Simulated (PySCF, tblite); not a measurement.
# C₄H₄BO₈ radical, a radical with neighbours: infrared bands and interaction energy, part 3 of 4

tblite 0.8.0 and PySCF 2.14.0. Atoms count from 0, parts from 1. The steps go on from the part before.

## 5. Counterpoise and decomposition: PBE0-D4/cc-pVDZ

The job: settings as JSON, then the geometry in Å.

```
{"job": {"kind": "inter", "xc": "PBE0", "basis": "cc-pVDZ", "disp": "d4"}, "charge": 0, "multiplicity": 2, "parts": [{"atoms": "0-7", "charge": 0, "multiplicity": 2}, {"atoms": "8-10", "charge": 0, "multiplicity": 1}, {"atoms": "11-13", "charge": 0, "multiplicity": 1}, {"atoms": "14-16", "charge": 0, "multiplicity": 1}]}
C      0.025891    -0.328291     1.794760
B     -0.923586     0.491304     0.916691
O     -2.222696     0.610313     1.275875
O     -0.505218     1.138611    -0.233343
H      1.071641    -0.458925     1.572805
H     -0.310497    -0.820746     2.688865
H     -2.765743     1.110851     0.664567
H      0.413865     0.996680    -0.464985
O     -2.960254     1.633158    -1.642889
C     -2.018176     2.084251    -2.107303
O     -1.106559     2.557832    -2.613579
O      1.697233     4.131538    -2.545907
C      1.784455     3.070240    -2.135100
O      1.889562     2.004769    -1.727065
O     -1.763192     3.775416     0.297351
C     -0.621204     3.766456     0.355009
O      0.520983     3.799139     0.413852
```

Method: PBE0-D4/cc-pVDZ interaction energy, counterpoise and uncorrected, gas phase.

Log:

```text
part 1, own basis, geometry of the cluster
coarse grid: 6824 points
cycle   1  E = -215.5006860366  dE =  4.592e-01  |g| = 5.865e-01  |ddm| = 3.868e+00
cycle   2  E = -215.3886525089  dE =  1.120e-01  |g| = 8.089e-01  |ddm| = 1.715e+00
cycle   3  E = -215.6311903020  dE = -2.425e-01  |g| = 5.532e-02  |ddm| = 9.660e-01
cycle   4  E = -215.6326483989  dE = -1.458e-03  |g| = 1.791e-02  |ddm| = 1.314e-01
cycle   5  E = -215.6328359369  dE = -1.875e-04  |g| = 3.270e-03  |ddm| = 3.946e-02
cycle   6  E = -215.6328440835  dE = -8.147e-06  |g| = 1.783e-03  |ddm| = 8.991e-03
final grid: 66320 points
cycle   7  E = -215.6348468308  dE = -2.119e-05  |g| = 4.639e-03  |ddm| = 2.638e-02
cycle   8  E = -215.6348411309  dE =  5.700e-06  |g| = 6.133e-03  |ddm| = 1.572e-02
cycle   9  E = -215.6348570223  dE = -1.589e-05  |g| = 6.649e-04  |ddm| = 8.443e-03
cycle  10  E = -215.6348572158  dE = -1.935e-07  |g| = 1.359e-04  |ddm| = 1.117e-03
cycle  11  E = -215.6348572281  dE = -1.225e-08  |g| = 1.123e-04  |ddm| = 3.812e-04
cycle  12  E = -215.6348572338  dE = -5.736e-09  |g| = 2.417e-05  |ddm| = 1.800e-04
cycle  13  E = -215.6348572343  dE = -5.066e-10  |g| = 5.634e-06  |ddm| = 7.800e-05
converged SCF energy = -215.6348572343

part 2, own basis, geometry of the cluster
coarse grid: 3264 points
cycle   1  E = -188.2691879952  dE =  7.039e-01  |g| = 8.353e-01  |ddm| = 3.907e+00
cycle   2  E = -188.0702839535  dE =  1.989e-01  |g| = 1.356e+00  |ddm| = 2.520e+00
cycle   3  E = -188.3961073389  dE = -3.258e-01  |g| = 2.410e-02  |ddm| = 1.625e+00
cycle   4  E = -188.3962222153  dE = -1.149e-04  |g| = 1.131e-02  |ddm| = 7.169e-02
cycle   5  E = -188.3962372735  dE = -1.506e-05  |g| = 7.884e-03  |ddm| = 2.189e-02
cycle   6  E = -188.3962486401  dE = -1.137e-05  |g| = 1.699e-03  |ddm| = 9.023e-03
cycle   7  E = -188.3962491637  dE = -5.236e-07  |g| = 1.342e-04  |ddm| = 1.675e-03
final grid: 33624 points
cycle   8  E = -188.3987120720  dE =  3.337e-06  |g| = 9.346e-03  |ddm| = 2.774e-02
cycle   9  E = -188.3986882507  dE =  2.382e-05  |g| = 1.497e-02  |ddm| = 2.694e-02
cycle  10  E = -188.3987274740  dE = -3.922e-05  |g| = 1.969e-04  |ddm| = 1.690e-02
cycle  11  E = -188.3987274799  dE = -5.890e-09  |g| = 9.645e-05  |ddm| = 3.814e-04
cycle  12  E = -188.3987274811  dE = -1.222e-09  |g| = 5.426e-05  |ddm| = 1.368e-04
cycle  13  E = -188.3987274817  dE = -5.696e-10  |g| = 2.498e-06  |ddm| = 6.427e-05
converged SCF energy = -188.3987274817

part 3, own basis, geometry of the cluster
coarse grid: 3264 points
cycle   1  E = -188.2694028076  dE =  7.059e-01  |g| = 8.342e-01  |ddm| = 3.910e+00
cycle   2  E = -188.0723053487  dE =  1.971e-01  |g| = 1.352e+00  |ddm| = 2.514e+00
cycle   3  E = -188.3958634731  dE = -3.236e-01  |g| = 2.477e-02  |ddm| = 1.620e+00
cycle   4  E = -188.3959636311  dE = -1.002e-04  |g| = 1.545e-02  |ddm| = 7.301e-02
cycle   5  E = -188.3959879529  dE = -2.432e-05  |g| = 1.110e-02  |ddm| = 2.631e-02
cycle   6  E = -188.3960114372  dE = -2.348e-05  |g| = 1.235e-03  |ddm| = 1.213e-02
cycle   7  E = -188.3960116962  dE = -2.591e-07  |g| = 1.320e-04  |ddm| = 1.249e-03
final grid: 33624 points
cycle   8  E = -188.3987953889  dE =  4.129e-06  |g| = 9.638e-03  |ddm| = 2.763e-02
cycle   9  E = -188.3987702571  dE =  2.513e-05  |g| = 1.540e-02  |ddm| = 2.778e-02
cycle  10  E = -188.3988117391  dE = -4.148e-05  |g| = 1.932e-04  |ddm| = 1.740e-02
cycle  11  E = -188.3988117461  dE = -6.981e-09  |g| = 4.425e-05  |ddm| = 3.721e-04
cycle  12  E = -188.3988117463  dE = -2.013e-10  |g| = 3.216e-05  |ddm| = 9.010e-05
cycle  13  E = -188.3988117465  dE = -1.919e-10  |g| = 5.878e-06  |ddm| = 3.606e-05
converged SCF energy = -188.3988117465

part 4, own basis, geometry of the cluster
coarse grid: 3264 points
cycle   1  E = -188.2691865388  dE =  7.051e-01  |g| = 8.345e-01  |ddm| = 3.909e+00
cycle   2  E = -188.0714003203  dE =  1.978e-01  |g| = 1.353e+00  |ddm| = 2.516e+00
cycle   3  E = -188.3958049202  dE = -3.244e-01  |g| = 2.383e-02  |ddm| = 1.622e+00
cycle   4  E = -188.3959244357  dE = -1.195e-04  |g| = 9.515e-03  |ddm| = 7.113e-02
cycle   5  E = -188.3959424722  dE = -1.804e-05  |g| = 3.066e-03  |ddm| = 1.920e-02
cycle   6  E = -188.3959429151  dE = -4.429e-07  |g| = 2.606e-03  |ddm| = 5.172e-03
final grid: 33624 points
cycle   7  E = -188.3987497336  dE =  1.047e-05  |g| = 1.178e-02  |ddm| = 2.955e-02
cycle   8  E = -188.3986920200  dE =  5.771e-05  |g| = 2.131e-02  |ddm| = 3.484e-02
cycle   9  E = -188.3987731976  dE = -8.118e-05  |g| = 2.812e-03  |ddm| = 2.298e-02
cycle  10  E = -188.3987746759  dE = -1.478e-06  |g| = 1.385e-04  |ddm| = 2.846e-03
cycle  11  E = -188.3987746795  dE = -3.679e-09  |g| = 3.049e-05  |ddm| = 2.479e-04
cycle  12  E = -188.3987746797  dE = -1.902e-10  |g| = 2.758e-06  |ddm| = 6.093e-05
converged SCF energy = -188.3987746797

part 1, own basis, relaxed alone
coarse grid: 6824 points
cycle   1  E = -215.5013164488  dE =  4.660e-01  |g| = 5.862e-01  |ddm| = 3.873e+00
cycle   2  E = -215.3903830399  dE =  1.109e-01  |g| = 8.069e-01  |ddm| = 1.713e+00
cycle   3  E = -215.6315714655  dE = -2.412e-01  |g| = 5.570e-02  |ddm| = 9.641e-01
cycle   4  E = -215.6330289535  dE = -1.457e-03  |g| = 1.872e-02  |ddm| = 1.313e-01
cycle   5  E = -215.6332171785  dE = -1.882e-04  |g| = 5.522e-03  |ddm| = 3.956e-02
cycle   6  E = -215.6332291108  dE = -1.193e-05  |g| = 3.356e-03  |ddm| = 1.098e-02
cycle   7  E = -215.6332343412  dE = -5.230e-06  |g| = 8.698e-04  |ddm| = 5.478e-03
final grid: 66320 points
cycle   8  E = -215.6352218768  dE = -2.135e-05  |g| = 4.188e-03  |ddm| = 2.711e-02
cycle   9  E = -215.6352178148  dE =  4.062e-06  |g| = 5.356e-03  |ddm| = 1.464e-02
cycle  10  E = -215.6352304239  dE = -1.261e-05  |g| = 5.913e-04  |ddm| = 7.747e-03
cycle  11  E = -215.6352305674  dE = -1.434e-07  |g| = 8.972e-05  |ddm| = 9.784e-04
cycle  12  E = -215.6352305724  dE = -4.972e-09  |g| = 7.238e-05  |ddm| = 2.416e-04
cycle  13  E = -215.6352305747  dE = -2.349e-09  |g| = 2.185e-05  |ddm| = 1.158e-04
cycle  14  E = -215.6352305751  dE = -3.695e-10  |g| = 6.489e-06  |ddm| = 6.275e-05
converged SCF energy = -215.6352305751

part 2, own basis, relaxed alone
coarse grid: 3264 points
cycle   1  E = -188.2696630287  dE =  7.058e-01  |g| = 8.345e-01  |ddm| = 3.910e+00
cycle   2  E = -188.0724615233  dE =  1.972e-01  |g| = 1.352e+00  |ddm| = 2.515e+00
cycle   3  E = -188.3962053277  dE = -3.237e-01  |g| = 2.379e-02  |ddm| = 1.620e+00
cycle   4  E = -188.3963253867  dE = -1.201e-04  |g| = 9.293e-03  |ddm| = 7.108e-02
cycle   5  E = -188.3963440463  dE = -1.866e-05  |g| = 1.392e-03  |ddm| = 1.881e-02
cycle   6  E = -188.3963443311  dE = -2.849e-07  |g| = 3.024e-04  |ddm| = 1.522e-03
final grid: 33624 points
cycle   7  E = -188.3988457509  dE =  3.510e-06  |g| = 9.480e-03  |ddm| = 2.803e-02
cycle   8  E = -188.3988212160  dE =  2.453e-05  |g| = 1.519e-02  |ddm| = 2.732e-02
cycle   9  E = -188.3988615739  dE = -4.036e-05  |g| = 4.009e-04  |ddm| = 1.714e-02
cycle  10  E = -188.3988615922  dE = -1.832e-08  |g| = 2.566e-04  |ddm| = 6.369e-04
cycle  11  E = -188.3988616046  dE = -1.241e-08  |g| = 3.224e-05  |ddm| = 2.680e-04
cycle  12  E = -188.3988616048  dE = -2.084e-10  |g| = 2.245e-06  |ddm| = 5.925e-05
converged SCF energy = -188.3988616048

part 3, own basis, relaxed alone: E = -188.3988616048 (as before)

part 4, own basis, relaxed alone: E = -188.3988616048 (as before)

cluster
final grid: 167192 points
cycle   1  E = -780.8481658870  dE = -1.854e-02  |g| = 3.891e-02  |ddm| = 6.439e-01
cycle   2  E = -780.8470132480  dE =  1.153e-03  |g| = 7.013e-02  |ddm| = 1.305e-01
cycle   3  E = -780.8488508581  dE = -1.838e-03  |g| = 1.103e-02  |ddm| = 7.728e-02
cycle   4  E = -780.8488903687  dE = -3.951e-05  |g| = 4.825e-03  |ddm| = 1.660e-02
cycle   5  E = -780.8488986776  dE = -8.309e-06  |g| = 1.026e-03  |ddm| = 6.289e-03
cycle   6  E = -780.8488990722  dE = -3.946e-07  |g| = 3.544e-04  |ddm| = 1.659e-03
cycle   7  E = -780.8488991160  dE = -4.380e-08  |g| = 1.555e-04  |ddm| = 4.976e-04
cycle   8  E = -780.8488991265  dE = -1.059e-08  |g| = 4.509e-05  |ddm| = 2.096e-04
cycle   9  E = -780.8488991280  dE = -1.416e-09  |g| = 2.771e-05  |ddm| = 1.127e-04
cycle  10  E = -780.8488991282  dE = -2.865e-10  |g| = 1.621e-05  |ddm| = 4.706e-05
converged SCF energy = -780.8488991282

part 1 in the basis of the cluster
final grid: 167192 points
cycle   1  E = -215.6388917651  dE = -4.031e-03  |g| = 1.027e-02  |ddm| = 3.037e-01
cycle   2  E = -215.6389054631  dE = -1.370e-05  |g| = 1.193e-02  |ddm| = 3.382e-02
cycle   3  E = -215.6389564029  dE = -5.094e-05  |g| = 2.086e-03  |ddm| = 1.577e-02
cycle   4  E = -215.6389578704  dE = -1.468e-06  |g| = 9.021e-04  |ddm| = 3.713e-03
cycle   5  E = -215.6389581943  dE = -3.239e-07  |g| = 2.101e-04  |ddm| = 1.416e-03
cycle   6  E = -215.6389582123  dE = -1.806e-08  |g| = 2.964e-05  |ddm| = 3.278e-04
cycle   7  E = -215.6389582130  dE = -7.122e-10  |g| = 1.136e-05  |ddm| = 7.204e-05
converged SCF energy = -215.6389582130

part 2 in the basis of the cluster
final grid: 167192 points
cycle   1  E = -188.4015975716  dE = -2.870e-03  |g| = 9.584e-03  |ddm| = 3.248e-01
cycle   2  E = -188.4016156584  dE = -1.809e-05  |g| = 8.697e-03  |ddm| = 2.796e-02
cycle   3  E = -188.4016269684  dE = -1.131e-05  |g| = 3.116e-03  |ddm| = 1.263e-02
cycle   4  E = -188.4016286233  dE = -1.655e-06  |g| = 8.817e-04  |ddm| = 4.522e-03
cycle   5  E = -188.4016287152  dE = -9.189e-08  |g| = 5.889e-04  |ddm| = 1.465e-03
cycle   6  E = -188.4016287822  dE = -6.693e-08  |g| = 1.470e-05  |ddm| = 6.128e-04
cycle   7  E = -188.4016287822  dE = -4.405e-11  |g| = 3.222e-06  |ddm| = 2.022e-05
converged SCF energy = -188.4016287822

part 3 in the basis of the cluster
final grid: 167192 points
cycle   1  E = -188.4004296351  dE = -1.619e-03  |g| = 6.454e-03  |ddm| = 2.623e-01
cycle   2  E = -188.4004370718  dE = -7.437e-06  |g| = 7.070e-03  |ddm| = 2.103e-02
cycle   3  E = -188.4004442426  dE = -7.171e-06  |g| = 3.326e-03  |ddm| = 1.005e-02
cycle   4  E = -188.4004461408  dE = -1.898e-06  |g| = 1.197e-03  |ddm| = 4.081e-03
cycle   5  E = -188.4004463834  dE = -2.425e-07  |g| = 2.891e-04  |ddm| = 1.463e-03
cycle   6  E = -188.4004464003  dE = -1.694e-08  |g| = 7.197e-06  |ddm| = 4.438e-04
cycle   7  E = -188.4004464003  dE = -1.333e-11  |g| = 2.332e-06  |ddm| = 1.383e-05
converged SCF energy = -188.4004464003

part 4 in the basis of the cluster
final grid: 167192 points
cycle   1  E = -188.4016589992  dE = -2.885e-03  |g| = 9.554e-03  |ddm| = 3.494e-01
cycle   2  E = -188.4016770209  dE = -1.802e-05  |g| = 8.646e-03  |ddm| = 2.765e-02
cycle   3  E = -188.4016882810  dE = -1.126e-05  |g| = 3.000e-03  |ddm| = 1.257e-02
cycle   4  E = -188.4016898838  dE = -1.603e-06  |g| = 5.715e-04  |ddm| = 4.328e-03
cycle   5  E = -188.4016899554  dE = -7.155e-08  |g| = 8.409e-05  |ddm| = 1.121e-03
cycle   6  E = -188.4016899563  dE = -8.889e-10  |g| = 4.977e-05  |ddm| = 1.263e-04
cycle   7  E = -188.4016899568  dE = -4.759e-10  |g| = 3.379e-06  |ddm| = 5.005e-05
converged SCF energy = -188.4016899568

Interaction energy (kcal/mol)
  counterpoise       -9.349
  uncorrected       -16.598
  dispersion part    -5.474
  deformation         0.404
  binding            -8.945

Decomposition of the uncorrected value (kcal/mol)
  electrostatic     -13.332
  Pauli              14.301
  orbital           -12.092
  dispersion         -5.474

Charge of each part in the cluster: 0.004 -0.004 0.003 -0.003
```

It took 4.3 min on 1 thread of Intel Xeon at 2.50GHz, shared host; peak memory 0.59 GiB.

Counterpoise interaction energy: -9.35 kcal/mol.

## 6. Counterpoise and decomposition: KT2/3-21G

The job, as its differences from that of step 5:

```diff
@@ -1,2 +1,2 @@
-{"job": {"kind": "inter", "xc": "PBE0", "basis": "cc-pVDZ", "disp": "d4"}, "charge": 0, "multiplicity": 2, "parts": [{"atoms": "0-7", "charge": 0, "multiplicity": 2}, {"atoms": "8-10", "charge": 0, "multiplicity": 1}, {"atoms": "11-13", "charge": 0, "multiplicity": 1}, {"atoms": "14-16", "charge": 0, "multiplicity": 1}]}
+{"job": {"kind": "inter", "xc": "KT2", "basis": "3-21G", "disp": "d4", "scf": {"max_cycle": 88}}, "charge": 0, "multiplicity": 2, "parts": [{"atoms": "0-7", "charge": 0, "multiplicity": 2}, {"atoms": "8-10", "charge": 0, "multiplicity": 1}, {"atoms": "11-13", "charge": 0, "multiplicity": 1}, {"atoms": "14-16", "charge": 0, "multiplicity": 1}]}
 C      0.025891    -0.328291     1.794760
```


Log:

```text
NotImplementedError: no d4 parameters for the functional KT2
```

It took 0.05 s on 1 thread of Intel Xeon at 2.50GHz, shared host.

Diagnosis: The input was refused with the message shown. The remedy is to check the setting that the message names.

[end of part 3 of 4]
